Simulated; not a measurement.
# Ga2BAs3: one candidate of a structure search, part 2 of 2

The task: take a trial cell of Ga2BAs3 to zero force and stress.

DFT PBE, scalar-relativistic, plane waves, PAW.

### Step 4. Full relaxation

The end of the coarse run is made exact in the group found at a tolerance of 0.06 Å and reduced to its primitive cell.

input.yaml

```yaml
crystal:
  lattice:
    - [-1.9030556333, 1.9030556333, 8.3138756282]
    - [1.9030556333, -1.9030556333, 8.3138756282]
    - [1.9030556333, 1.9030556333, -8.3138756282]
  atoms:
    - { symbol: Ga, position: [0.8403354904, 0.8403354904, 0.0] }
    - { symbol: Ga, position: [0.1596645096, 0.1596645096, 0.0] }
    - { symbol: B, position: [0.5, 0.5, 0.0] }
    - { symbol: As, position: [0.0679707635, 0.5679707635, 0.5] }
    - { symbol: As, position: [0.4320292365, 0.9320292365, 0.5] }
    - { symbol: As, position: [0.75, 0.25, 0.5] }
basis:
  ecutwfc: 420
kpoints:
  mp_grid: { grid: [14, 14, 14] }
hamiltonian:
  xc: pbe
scf:
  occupations: { method: gaussian, width: 0.02 }
output:
  forces: true
  stress: true
  eigenvalues: true
  write_density: true
  write_potential: true
  elf: true
  volumetric_format: npy
relax:
  adjacent_minimum: "off"
  f_tol: 0.01
  max_steps: 80
  cell: { stress_tol: 0.05 }
```

Started as:

```sh
$ dft run input.yaml --threads 1 --pin off --max-ram 2560MiB --backend cpu --events-out ev --progress --plain --runs-dir out
```

The log of the run:

```text
Warning: RAYON_NUM_THREADS=1 ignored (pool sized by the plan → 1); use --threads N
basis.fft_grid_basis auto: the FFT boxes are laid along the combinations [[1, -1, 0], [0, 1, 0], [1, 0, 1]] of the cell's own vectors, 5.383, 8.739 and 3.806 Å long. The dense box has 36×60×27 points. Along the cell's own vectors, as sized, it would have 60×60×60, 3.70 times as many. Of the 8 symmetry operations that the crystal satisfies within crystal.symmetry.tolerance (time reversal apart; of a slab, those that keep its plane) the dense box along the cell's own vectors carries 8, and the one as laid loses 7 of those. basis.fft_grid_basis: typed keeps the cell's own vectors: state it where this run's energies or levels are differenced outside the engine with another run's, or held beside a run that keeps those vectors. Those combinations have planes normal to reciprocal vector 3, as the cell's own vectors have. Each planar average written beside output.write_density, output.write_potential has a row for each plane of the box: 27. The volumetric files lie along those combinations, not along the cell's own vectors: a cube or XSF file states them, and fields.json those of NumPy files.
Engine: dft, x86_64-unknown-linux-gnu
Pseudopotentials: kind: paw
Pseudopotential: Ga, paw, valence charge 13, recommended cutoff 420 eV (normal), Ga.paw
Pseudopotential: B, paw, valence charge 3, recommended cutoff 420 eV (normal), B.paw
Pseudopotential: As, paw, valence charge 15, recommended cutoff 420 eV (normal), As.paw
Functional definition: PBE
  parameter kappa = 0.804
  parameter beta = 0.06672455060314922
  exchange = pbe_x(kappa = kappa, mu = beta*pi^2/3)
  correlation = pbe_c(beta = beta)
Crystal: 6 atoms, lattice volume = 120.439 Å³
Basis set: ecut = 420 eV, 2359 PW (Γ), FFT grids on a1−a2, a2, a1+a3, exchange–correlation on 72×120×54 points (8 copies of the dense FFT grid, shifted against one another)
Bands: 45, of which v1, the nominal top of the filled ones, is band 37 counted from 1 (36 counted from 0)
Symmetry: 8 space group operations
Space group: I-4m2 (ITA 119), of the structure as read, at distance tolerance 4.9e-5 Å
k-points: 244 of 2744 (time reversal used)
Non-local potential: Ga, projectors of the file, l = 0: 2, l = 1: 2, l = 2: 3, l = 3: 1
Non-local potential: B, projectors of the file, l = 0: 2, l = 1: 2, l = 2: 1
Non-local potential: As, projectors of the file, l = 0: 2, l = 1: 2, l = 2: 3, l = 3: 1
PAW form: soft (Blöchl's): semilocal exchange-correlation on the pseudo side does not see the compensation charge
PAW one-centre angular grid: Ga, 590 points (default); XC on 64 Gauss nodes
PAW one-centre angular grid: B, 110 points (default); XC on 64 Gauss nodes
PAW one-centre angular grid: As, 590 points (default); XC on 64 Gauss nodes
Initial density: superposition of atomic densities (neutral atoms: chi_scale 0, normalization atom), corrected by the library's trained network
Initial wavefunctions: pseudopotential atomic-orbital guess
Functional: x = pbe(κ = 0.804, μ = 0.2195149727645171), c = pbe(β = 0.06672455060314922)
SCF iter   1: F=—  HF=-22290.835742 eV  |F-HF|=—  |Δ(HF+E_count)|=         —  Δρ=1.95e-3  dr2=1.18e-2  ethr=1.77e-3  ⟨swp⟩=6.2  Hψ=39601  notcnv=0
preconditioner: auto → Resta (q_TF=auto, 2.516 Å⁻¹)  ε∞=3.7  [insulator: Δε(μ)=0.497 eV  Ē_g=13.535 eV  σ=0.020 eV  W_gap=1.00  n_scr=42 (ndim 8)  ℏωp=22.4 eV  f_vac=0.048  D(μ)=0.00/eV (n_scr^D=0)  ε∞_Penn≈3.7]
SCF iter   2: F=—  HF=-22290.831646 eV  |F-HF|=—  |Δ(HF+E_count)|=   4.10e-3  Δρ=9.95e-4  dr2=1.20e-3  ethr=1.60e-5  ⟨swp⟩=2.2  Hψ=19678  notcnv=0  defer=648
SCF iter   3: F=—  HF=-22290.831461 eV  |F-HF|=—  |Δ(HF+E_count)|=   1.84e-4  Δρ=4.21e-4  dr2=3.00e-4  ethr=1.61e-6  ⟨swp⟩=2.0  Hψ=15681  notcnv=0  defer=648
SCF iter   4: F=—  HF=-22290.831485 eV  |F-HF|=—  |Δ(HF+E_count)|=   2.32e-5  Δρ=1.84e-4  dr2=4.96e-5  ethr=4.06e-7  ⟨swp⟩=2.0  Hψ=15700  notcnv=0  defer=648
SCF iter   5: F=—  HF=-22290.831529 eV  |F-HF|=—  |Δ(HF+E_count)|=   4.44e-5  Δρ=5.05e-5  dr2=5.10e-6  ethr=6.70e-8  ⟨swp⟩=3.0  Hψ=16920  notcnv=0  defer=648
SCF iter   6: F=—  HF=-22290.831534 eV  |F-HF|=—  |Δ(HF+E_count)|=   5.13e-6  Δρ=2.22e-5  dr2=8.62e-7  ethr=6.90e-9  ⟨swp⟩=2.0  Hψ=19360  notcnv=0  defer=648
SCF iter   7: F=-22290.831534 eV  HF=-22290.831534 eV  |F-HF|=1.11e-7  |Δ(HF+E_count)|=   2.33e-7  Δρ=8.55e-6  dr2=8.13e-8  ethr=1.35e-10  ⟨swp⟩=10.5  Hψ=82098  notcnv=0
SCF 1 converged in 7 iterations: F = -22290.831534 eV  dr2 = 8.13e-8
relax step   1: F+E_penalty+E_count = -22290.83153446 eV  Δ(F+E_penalty+E_count) = +0.000e0 eV  max|allowed force component| = 3.429e-3 eV/Å  Δτ_max = 0.0000 Å  P = +0.219 GPa  Ω = 120.439 Å³  (7 SCF iters, dr2 threshold 1.00e-7 eV, accepted)
Crystal: 6 atoms, lattice volume = 120.720 Å³
Initial density: handed on by an earlier stage of this run
Initial wavefunctions: those handed on with the density
iter 1 solved again at ethr=6.04e-8 eV; its pass at ethr=3.10e-3 eV (dr2=4.47e-5 eV) is discarded
SCF iter   1: F=—  HF=-22290.831727 eV  |F-HF|=—  |Δ(HF+E_count)|=         —  Δρ=1.79e-4  dr2=4.11e-5  ethr=6.04e-8  ⟨swp⟩=3.0  Hψ=49462  notcnv=0
preconditioner: auto → Resta (q_TF=auto, 2.515 Å⁻¹)  ε∞=3.8  [insulator: Δε(μ)=0.461 eV  Ē_g=13.489 eV  σ=0.020 eV  W_gap=1.00  n_scr=42 (ndim 8)  ℏωp=22.4 eV  f_vac=0.044  D(μ)=0.00/eV (n_scr^D=0)  ε∞_Penn≈3.8]
SCF iter   2: F=—  HF=-22290.831729 eV  |F-HF|=—  |Δ(HF+E_count)|=   2.73e-6  Δρ=1.02e-4  dr2=1.25e-5  ethr=5.55e-8  ⟨swp⟩=2.0  Hψ=11892  notcnv=0
SCF iter   3: F=—  HF=-22290.831731 eV  |F-HF|=—  |Δ(HF+E_count)|=   1.24e-6  Δρ=2.21e-5  dr2=8.68e-7  ethr=1.69e-8  ⟨swp⟩=2.0  Hψ=12985  notcnv=0
SCF iter   4: F=-22290.831731 eV  HF=-22290.831731 eV  |F-HF|=1.01e-8  |Δ(HF+E_count)|=   2.60e-7  Δρ=6.99e-6  dr2=7.60e-8  ethr=4.05e-10  ⟨swp⟩=9.6  Hψ=83199  notcnv=0
SCF 2 converged in 4 iterations: F = -22290.831731 eV  dr2 = 7.60e-8
  Residual-converged pass: ⟨swp⟩=1.0  Hψ=11960  notcnv=0  max |occ|·‖R‖ = 7.1e-9 eV (tolerance 1.0e-8 eV)  dr2=7.60e-8  dr2_onsite=1.07e-7  max |Δocc| = 2.4e-70
relax step   2: F+E_penalty+E_count = -22290.83173093 eV  Δ(F+E_penalty+E_count) = -1.965e-4 eV  max|allowed force component| = 1.486e-2 eV/Å  Δτ_max = 0.0009 Å  P = +0.032 GPa  Ω = 120.720 Å³  energy of the carried Pulay correction = -8.147e-5 eV  (4 SCF iters, dr2 threshold 2.99e-7 eV, accepted)
Crystal: 6 atoms, lattice volume = 120.788 Å³
iter 1 solved again at ethr=1.24e-8 eV; its pass at ethr=3.10e-3 eV (dr2=9.15e-6 eV) is discarded
SCF iter   1: F=—  HF=-22290.831748 eV  |F-HF|=—  |Δ(HF+E_count)|=         —  Δρ=1.18e-4  dr2=8.82e-6  ethr=1.24e-8  ⟨swp⟩=2.7  Hψ=47964  notcnv=0
preconditioner: auto → Resta (q_TF=auto, 2.514 Å⁻¹)  ε∞=3.8  [insulator: Δε(μ)=0.456 eV  Ē_g=13.487 eV  σ=0.020 eV  W_gap=1.00  n_scr=42 (ndim 8)  ℏωp=22.4 eV  f_vac=0.044  D(μ)=0.00/eV (n_scr^D=0)  ε∞_Penn≈3.8]
SCF iter   2: F=—  HF=-22290.831753 eV  |F-HF|=—  |Δ(HF+E_count)|=   5.17e-6  Δρ=6.48e-5  dr2=2.77e-6  ethr=1.19e-8  ⟨swp⟩=1.0  Hψ=10984  notcnv=0
SCF iter   3: F=—  HF=-22290.831753 eV  |F-HF|=—  |Δ(HF+E_count)|=   3.40e-7  Δρ=8.72e-6  dr2=1.25e-7  ethr=3.74e-9  ⟨swp⟩=3.0  Hψ=18893  notcnv=0
SCF iter   4: F=—  HF=-22290.831753 eV  |F-HF|=—  |Δ(HF+E_count)|=   3.60e-8  Δρ=3.42e-6  dr2=1.74e-8  ethr=1.69e-10  ⟨swp⟩=2.0  Hψ=20008  notcnv=0
SCF iter   5: F=-22290.831753 eV  HF=-22290.831753 eV  |F-HF|=1.83e-9  |Δ(HF+E_count)|=   7.11e-9  Δρ=1.67e-6  dr2=3.01e-9  ethr=1.86e-11  ⟨swp⟩=7.0  Hψ=62347  notcnv=0
SCF 3 converged in 5 iterations: F = -22290.831753 eV  dr2 = 3.01e-9
relax step   3: F+E_penalty+E_count = -22290.83175347 eV  Δ(F+E_penalty+E_count) = -2.254e-5 eV  max|allowed force component| = 6.689e-3 eV/Å  Δτ_max = 0.0016 Å  P = -0.013 GPa  Ω = 120.788 Å³  energy of the carried Pulay correction = -1.013e-4 eV  (5 SCF iters, dr2 threshold 1.38e-8 eV, accepted)
Initial wavefunctions: pseudopotential atomic-orbital guess (no wavefunctions were taken with the density)
iter 1 solved again at ethr=2.09e-7 eV; its pass at ethr=3.10e-3 eV (dr2=1.55e-4 eV) is discarded
SCF iter   1: F=—  HF=-22290.831487 eV  |F-HF|=—  |Δ(HF+E_count)|=         —  Δρ=1.23e-4  dr2=3.79e-7  ethr=2.09e-7  ⟨swp⟩=3.0  Hψ=64831  notcnv=0
SCF iter   2: F=—  HF=-22290.831765 eV  |F-HF|=—  |Δ(HF+E_count)|=   2.78e-4  Δρ=6.21e-5  dr2=1.01e-7  ethr=5.12e-10  ⟨swp⟩=2.0  Hψ=16303  notcnv=0
SCF iter   3: F=—  HF=-22290.831858 eV  |F-HF|=—  |Δ(HF+E_count)|=   9.22e-5  Δρ=1.88e-6  dr2=3.41e-9  ethr=1.37e-10  ⟨swp⟩=2.3  Hψ=15291  notcnv=0
SCF iter   4: F=—  HF=-22290.831858 eV  |F-HF|=—  |Δ(HF+E_count)|=   9.43e-9  Δρ=3.89e-7  dr2=2.43e-10  ethr=4.61e-12  ⟨swp⟩=2.0  Hψ=17755  notcnv=0
SCF iter   5: F=—  HF=-22290.831858 eV  |F-HF|=—  |Δ(HF+E_count)|=  3.75e-10  Δρ=2.19e-7  dr2=8.52e-11  ethr=1.00e-12  ⟨swp⟩=5.8  Hψ=50495  notcnv=0
SCF iter   6: F=-22290.831858 eV  HF=-22290.831858 eV  |F-HF|=7.28e-12  |Δ(HF+E_count)|=  3.20e-10  Δρ=8.70e-8  dr2=1.02e-11  ethr=1.00e-12  ⟨swp⟩=5.3  Hψ=48445  notcnv=0
SCF 4 converged in 6 iterations: F = -22290.831858 eV  dr2 = 1.02e-11
relax step   4: F+E_penalty+E_count = -22290.83185762 eV  Δ(F+E_penalty+E_count) = -1.041e-4 eV  max|allowed force component| = 6.683e-3 eV/Å  Δτ_max = 0.0000 Å  P = -0.012 GPa  Ω = 120.788 Å³  stress off target by 1.45e-2 GPa  SCF on the basis re-selected at this cell (its energy is not comparable with the rows above)  (6 SCF iters)
basis re-selected at this cell: Δ(F+E_penalty+E_count) = -1.041e-4 eV, ΔP = +0.000 GPa vs the last step (what re-selecting the basis moved, of the pressure what is left beyond the Pulay correction that the steps carried, after the strain that the cell walked since its last selection, with what the two solves' SCF thresholds leave and, on support functions, any second-order correction that the steps lacked; it is no measure of the basis error at this ecutwfc). This SCF's stress stands 1.45e-2 GPa from its target on what of the cell is left free (relax.cell.stress_tol is 5.00e-2 GPa) and its largest allowed force component is 6.68e-3 eV/Å (relax.f_tol is 1.00e-2 eV/Å): within both
SCF converged after 6 iterations
Free energy (F): -22290.831858 eV
Harris-Foulkes:  -22290.831858 eV  (|F-HF|=7.28e-12)
Internal energy: -22290.831858 eV  (E = F + TS)
E sigma→0 (E₀):  -22290.831858 eV
Fermi energy:    9.040554 eV
--- Per-component energies (eV) ---
  E_band       = -854.809268
  E_kinetic    = 584.558136
  E_local      = -9649.502933  (includes V_loc(G=0)·N_el)
  E_nonlocal   = -1150.099473
  E_hartree    = 4940.170388
  E_xc         = -406.314891
  E_vxc        = -389.906141  (∫ρ·V_xc dr)
  E_paw        = -9562.542045  (= ΣΔE_a)
  E_vpaw       = -130.199383  (= ΣTr[D̂ρ^β])
  E_aug_tail   = -0.000255  (compensation charges beyond the density's cutoff)
  E_ewald      = -7047.100784
  E_smearing   = -0.000000  (= −TS)
  E_closure    = -0.000000  (closes the sum)
  Σ components = -22290.831858   (vs F -22290.831858, Δ=0.00e0)
--- Forces (eV/Å), atoms counted from 1 ---
  atom   1  Ga    -0.00000000     0.00000000    -0.00172841
  atom   2  Ga    -0.00000000     0.00000000     0.00172841
  atom   3  B     -0.00000000    -0.00000000     0.00000000
  atom   4  As     0.00000000     0.00000000     0.00668332
  atom   5  As     0.00000000     0.00000000    -0.00668332
  atom   6  As     0.00000000    -0.00000000    -0.00000000
  max |Σ_I F_I| component: 4.94e-17 eV/Å
--- Stress (GPa, compression-positive) ---
       -0.014512       0.000000      -0.000000
        0.000000      -0.014512       0.000000
       -0.000000       0.000000      -0.007609
  P = ⅓ Tr σ = -0.0122 GPa (-0.122 kbar)
--- Band table (eV; the first three rows and the last of 244) ---
  k-point 0: bands = ["-26.9119", "-26.9119", "-26.9106", "-26.9101", "-26.8987", "-26.8987", "-26.8898", "-26.8893", "-26.8888", "-26.8861", "-26.5708", "-26.5708", "-26.5655", "-26.5581", "-26.5469", "-6.3059", "-6.2469", "-6.1797", "-6.1797", "-6.1523", "-6.1523", "-6.1224", "-6.1213", "-6.1196", "-6.1184", "-4.7540", "-3.1129", "-2.7855", "2.8443", "3.0086", "5.2774", "5.2774", "6.8383", "6.8383", "8.3671", "8.8125", "8.8125", "9.2680", "9.4748", "10.2674", "11.3693", "11.7176", "12.0255", "12.0255", "12.4140"]
  k-point 1: bands = ["-26.9121", "-26.9117", "-26.9105", "-26.9099", "-26.8989", "-26.8986", "-26.8897", "-26.8891", "-26.8887", "-26.8862", "-26.5709", "-26.5709", "-26.5654", "-26.5579", "-26.5469", "-6.3037", "-6.2442", "-6.1869", "-6.1794", "-6.1557", "-6.1552", "-6.1235", "-6.1201", "-6.1191", "-6.1183", "-4.6663", "-3.0461", "-2.7350", "2.7430", "2.9068", "5.1450", "5.2143", "6.6265", "6.6445", "7.8466", "8.1612", "8.5148", "9.8222", "9.9171", "10.9505", "11.7686", "11.7725", "12.0271", "12.3331", "12.9006"]
  k-point 2: bands = ["-26.9126", "-26.9112", "-26.9100", "-26.9095", "-26.8995", "-26.8985", "-26.8893", "-26.8888", "-26.8886", "-26.8865", "-26.5710", "-26.5710", "-26.5652", "-26.5574", "-26.5471", "-6.2991", "-6.2371", "-6.2038", "-6.1780", "-6.1630", "-6.1619", "-6.1271", "-6.1238", "-6.1149", "-6.1148", "-4.4089", "-2.8545", "-2.5950", "2.4961", "2.6156", "4.8083", "4.9973", "6.3094", "6.3229", "6.6491", "7.5832", "7.9396", "10.7139", "10.8664", "11.2064", "11.8821", "12.7785", "12.8178", "13.0576", "13.8829"]
  k-point 243: bands = ["-26.9119", "-26.9119", "-26.9106", "-26.9101", "-26.8987", "-26.8987", "-26.8898", "-26.8893", "-26.8887", "-26.8861", "-26.5708", "-26.5708", "-26.5655", "-26.5581", "-26.5469", "-6.2989", "-6.2594", "-6.1803", "-6.1803", "-6.1517", "-6.1517", "-6.1230", "-6.1224", "-6.1184", "-6.1153", "-4.5392", "-3.9223", "-1.8864", "1.2905", "5.2002", "5.2002", "5.7600", "5.7775", "7.3719", "7.3719", "8.0508", "8.0508", "9.4481", "9.8377", "11.1029", "11.4956", "12.2050", "12.2099", "13.2169", "13.2169"]
--- Relaxed structure (3 steps of the walk, 3 accepted, 1 SCFs on fresh bases) ---
  F+E_penalty+E_count = -22290.83185762 eV   max|allowed force component| = 6.683e-3 eV/Å   (the final SCF, on the basis selected at the relaxed cell)
  cell:  # Å, volume = 120.7880 Å³
    - [-1.9036338069418017, 1.9036338069418017, 8.332912249867016]
    - [1.9036338069418017, -1.9036338069418017, 8.332912249867016]
    - [1.9036338069418017, 1.9036338069418017, -8.332912249867016]
  atoms:
    - { symbol: Ga, position: [0.8403707686803408, 0.8403707686803408, -1.4468359764058255e-19] }
    - { symbol: Ga, position: [0.15962923131965914, 0.15962923131965914, -2.239254204743757e-20] }
    - { symbol: B, position: [0.49999999999999994, 0.49999999999999994, -8.35380698440091e-20] }
    - { symbol: As, position: [0.06792799861825606, 0.5679279986182562, 0.5000000000000001] }
    - { symbol: As, position: [0.432072001381744, 0.9320720013817441, 0.5000000000000001] }
    - { symbol: As, position: [0.75, 0.25, 0.5] }
```

It took 4.8 min on 1 thread of Intel Xeon 6975P-C (Granite Rapids), shared host; peak memory 1.2 GiB.

The steps of the relaxation:

| step | energy from step 1 (eV/cell) | largest force component (eV/Å) | pressure (GPa) | volume (Å³) |
| --- | --- | --- | --- | --- |
| 1 | 0.0000 | 0.0034 | 0.22 | 120.44 |
| 2 | -0.0002 | 0.0149 | 0.03 | 120.72 |
| 3 | -0.0002 | 0.0067 | -0.01 | 120.79 |
| 4 | -0.0003 | 0.0067 | -0.01 | 120.79 |

Step 1 is the start. Step 4 repeats the geometry before it on a plane-wave basis chosen anew for that cell, so its energy need not be comparable with the rows above.

Lengths and angles in the start's conventional setting:

|  | before | after | change |
| --- | --- | --- | --- |
| a (Å) | 3.806 | 3.807 | 0.0 % |
| b (Å) | 3.806 | 3.807 | 0.0 % |
| c (Å) | 16.628 | 16.666 | +0.2 % |
| volume (Å³/atom) | 20.07 | 20.13 | +0.3 % |
| shortest distance (Å) | 2.213 | 2.215 | +0.1 % |
| space group (0.01 Å) | I-4m2 | I-4m2 | same |

The run keeps the 8 symmetry operations of the start, so it could not have lowered the symmetry.

The maps below are laid out on this run's own conventional cell (a, b, c = 3.807, 3.807, 16.666 Å).

Density in a lattice plane of the grid's cell (edges 3.81 and 16.67 Å, at 0.000 of the third edge), which holds Ga and B and As.

Ten even steps from ' ' (0.01 e/Å³) to '@' (37.86 e/Å³):
```
            
            
@@          
            
      %%    
            
            
            
            
            
      ==    
      ..    
            
            
            
            
@@          
      ..    
      ==    
            
```
Columns run along the first of these edges and rows up along the second, over one cell in 6 and 20 even steps from the bottom left corner. Atoms in the plane (fractional): Ga at (0.00, 0.84), Ga at (0.00, 0.16), B at (0.00, 0.50), As at (0.50, 0.07), As at (0.50, 0.43), As at (0.50, 0.75).

ELF in the same plane.

Ten even steps from ' ' (0.01) to '@' (0.82):
```
..          
----..  ..--
::::------::
::==@@##@@==
::##**--**##
  --######--
    ..--..  
..          
##++..  ..++
  ##%%**%%##
##@@##::##@@
..==**==**==
    ==**==  
            
::..      ..
::--::  ::--
::::******::
--##%%==%%##
..****::****
    ++**++  
```
Columns run along the first of these edges and rows up along the second, over one cell in 6 and 20 even steps from the bottom left corner. Atoms in the plane (fractional): Ga at (0.00, 0.84), Ga at (0.00, 0.16), B at (0.00, 0.50), As at (0.50, 0.07), As at (0.50, 0.43), As at (0.50, 0.75).

Both are smooth fields of the valence electrons: close to the nuclei they are not physical.

Outside the cores ELF peaks at 0.89 on the B–As line, 0.9 Å from B; 0.79 on the As–Ga line, 1.1 Å from As.

### Step 5. Changed: ecutwfc 14.7 Ry, xc_grid 1

input.yaml

```yaml
crystal:
  lattice:
    - [-1.9036338069, 1.9036338069, 8.3329122499]
    - [1.9036338069, -1.9036338069, 8.3329122499]
    - [1.9036338069, 1.9036338069, -8.3329122499]
  atoms:
    - { symbol: Ga, position: [0.8403707687, 0.8403707687, 0.0] }
    - { symbol: Ga, position: [0.1596292313, 0.1596292313, 0.0] }
    - { symbol: B, position: [0.5, 0.5, 0.0] }
    - { symbol: As, position: [0.0679279986, 0.5679279986, 0.5] }
    - { symbol: As, position: [0.4320720014, 0.9320720014, 0.5] }
    - { symbol: As, position: [0.75, 0.25, 0.5] }
basis:
  ecutwfc: "14.7 Ry"
  xc_grid: 1
kpoints:
  mp_grid: { grid: [14, 14, 14] }
hamiltonian:
  xc: pbe
scf:
  occupations: { method: gaussian, width: 0.02 }
output:
  forces: true
  eigenvalues: true
  stress: true
```

Started as:

```sh
$ dft run input.yaml --threads 1 --pin off --max-ram 2560MiB --backend cpu --events-out ev --progress --plain --runs-dir out
```

The log of the run, cut to the lines that bear on the results:

```text
Warning: basis.ecutwfc = 200.00368890801178 eV is below the records' recommended 420 eV, and the density's cutoff is lower with it unless basis.ecutrho_ratio is high enough to keep the records' density cutoff: compare with a run at a higher cutoff
Warning: basis.ecutrho_ratio 4 (ecutrho = 800.0147556320471 eV, dense FFT grid 18×18×45): the grid does not resolve the core-correction charge of As (measure 0.08 e/Å^2.5); warned from 0.08. The energy and each atom's force then go with where the atoms sit on the grid: on a 12-atom cubic [...]
Warning: RAYON_NUM_THREADS=1 ignored (pool sized by the plan → 1); use --threads N
[...]
Pseudopotentials: kind: paw
[...]
SCF converged after 9 iterations
Free energy (F): -22259.983128 eV
[...]
E sigma→0 (E₀):  -22259.983128 eV
Fermi energy:    8.816497 eV
[...]
--- Forces (eV/Å), atoms counted from 1 ---
  atom   1  Ga    -0.00000000     0.00000000    -0.02273962
  atom   2  Ga    -0.00000000    -0.00000000     0.02273962
  atom   3  B     -0.00000000    -0.00000000     0.00000000
  atom   4  As    -0.00000000    -0.00000000     0.23937266
  atom   5  As     0.00000000     0.00000000    -0.23937266
  atom   6  As     0.00000000     0.00000000    -0.00000000
[...]
--- Stress (GPa, compression-positive) ---
       -0.804244      -0.000000       0.000000
       -0.000000      -0.804244       0.000000
        0.000000       0.000000       0.347875
  P = ⅓ Tr σ = -0.4202 GPa (-4.202 kbar)
--- Band table (eV; the first three rows and the last of 244) ---
[...]
```

Run time: 23 s. Hardware: 1 thread of Intel Xeon 6975P-C (Granite Rapids), shared host; peak memory 0.62 GiB.

| run | ending | energy change | pressure (GPa) | gap (eV) | force (eV/Å) | cycles | time |
| --- | --- | --- | --- | --- | --- | --- | --- |
| step 4 | converged | 0 | 0.0 | 0.46 | 0.01 | - | 4.8 min |
| variant | converged | +5.14 eV/atom | -0.4 | 0.31 | 0.24 | 9 | 23 s |

Changing the cutoff and numerical grids moves the energy by +5.14 eV/atom, and the pressure goes from 0.0 to -0.4 GPa, the gap on the mesh goes from 0.46 to 0.31 eV and the largest force goes from 0.01 to 0.24 eV/Å. The log warns that the cutoff is under what these potentials recommend, so the shift holds truncation error. These settings are too coarse to quote as the system's properties.

### Step 6. What came out

The summary covers parts 1 to 2. Changes of volume or cell count from the first structure of part 1.

| quantity | value |
| --- | --- |
| symmetry at the end (tolerance 0.02 Å) | space group I-4m2 (No. 119) |
| conventional cell | a = 3.807 Å, b = 3.807 Å, c = 16.666 Å, α = 90.00°, β = 90.00°, γ = 90.00° |
| volume | 20.13 Å³/atom |
| energy over the elements | -0.08 eV/atom |
| gap on the mesh | 0.46 eV |

What this shows: The space group I-4m2 (No. 119) is kept, and the volume per atom grows by 3.7 % from the first guess. It lies below the elements, which doesn't yet make it stable: competing phases were not computed in this session. No finished test with a distortion of lower symmetry is shown, so the end may be a saddle point.
